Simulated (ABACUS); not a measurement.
NaLaMnMoO6, 10 atoms in the cell. The structure is tetragonal, space group I-4 (No. 82). Conventional cell: a = 5.446 Å, b = 5.446 Å, c = 7.798 Å, α = 90.00°, β = 90.00°, γ = 90.00°. Around La (site symmetry -4) lie 8 O at 2.51 to 2.72 Å. Around Mo (site symmetry -4) lie 6 O at 1.96 to 1.97 Å. Mn (site symmetry -4) has 6 O at 1.93 to 1.94 Å as nearest neighbours. Na (site symmetry -4) is surrounded by 8 O at 2.51 to 2.72 Å. O (site symmetry 1) is surrounded by 1 Mn at 1.94 Å and 1 Mo at 1.97 Å. Around O (site symmetry 2) lie 1 Mn at 1.93 Å and 1 Mo at 1.96 Å. The cell was built by a generator and needn't be a form met in nature.

- Program: ABACUS 3.10.1
- Task: single point
- Functional: WC
- Potentials or basis: SG15 ONCV 1.2 PBE
- Cutoff: 1510 eV
- Density cutoff: 6041 eV
- Basis: plane waves
- k mesh: 5 × 5 × 5
- Occupations: fermi-dirac, width 0.05 eV
- Spin: collinear spin, ferromagnetic start
- Starting moments: [0.0, 1.0, 4.0, 0.0, 0.0, 0.0, 0.0, 0.0, 0.0, 0.0] μB
- Radial cutoff of the potentials (pseudo_rcut): 7 bohr
- SCF threshold on the density: 1e-08
- Max SCF steps: 100
- Eigensolver: dav
- Mixing: broyden
- Mixing share: 0.4
- Symmetry key: 1

Potentials or basis: SG15 ONCV 1.2 PBE, plane waves.

Command:

```sh
$ OMP_NUM_THREADS=1 python run_abacus.py > log
```

Hardware: 4 MPI ranks on Intel(R) Xeon(R) Platinum 8375C CPU @ 2.90GHz (Ice Lake) (shared host).

**Question.** Estimate the wall time of this run.

**Answer.** Wall time 10 min on 4 MPI ranks on Intel(R) Xeon(R) Platinum 8375C CPU @ 2.90GHz (Ice Lake) (shared host), peak memory 1.3 GiB a rank. Counts: scf iterations 14, k points 21, bands 61, ranks 4.
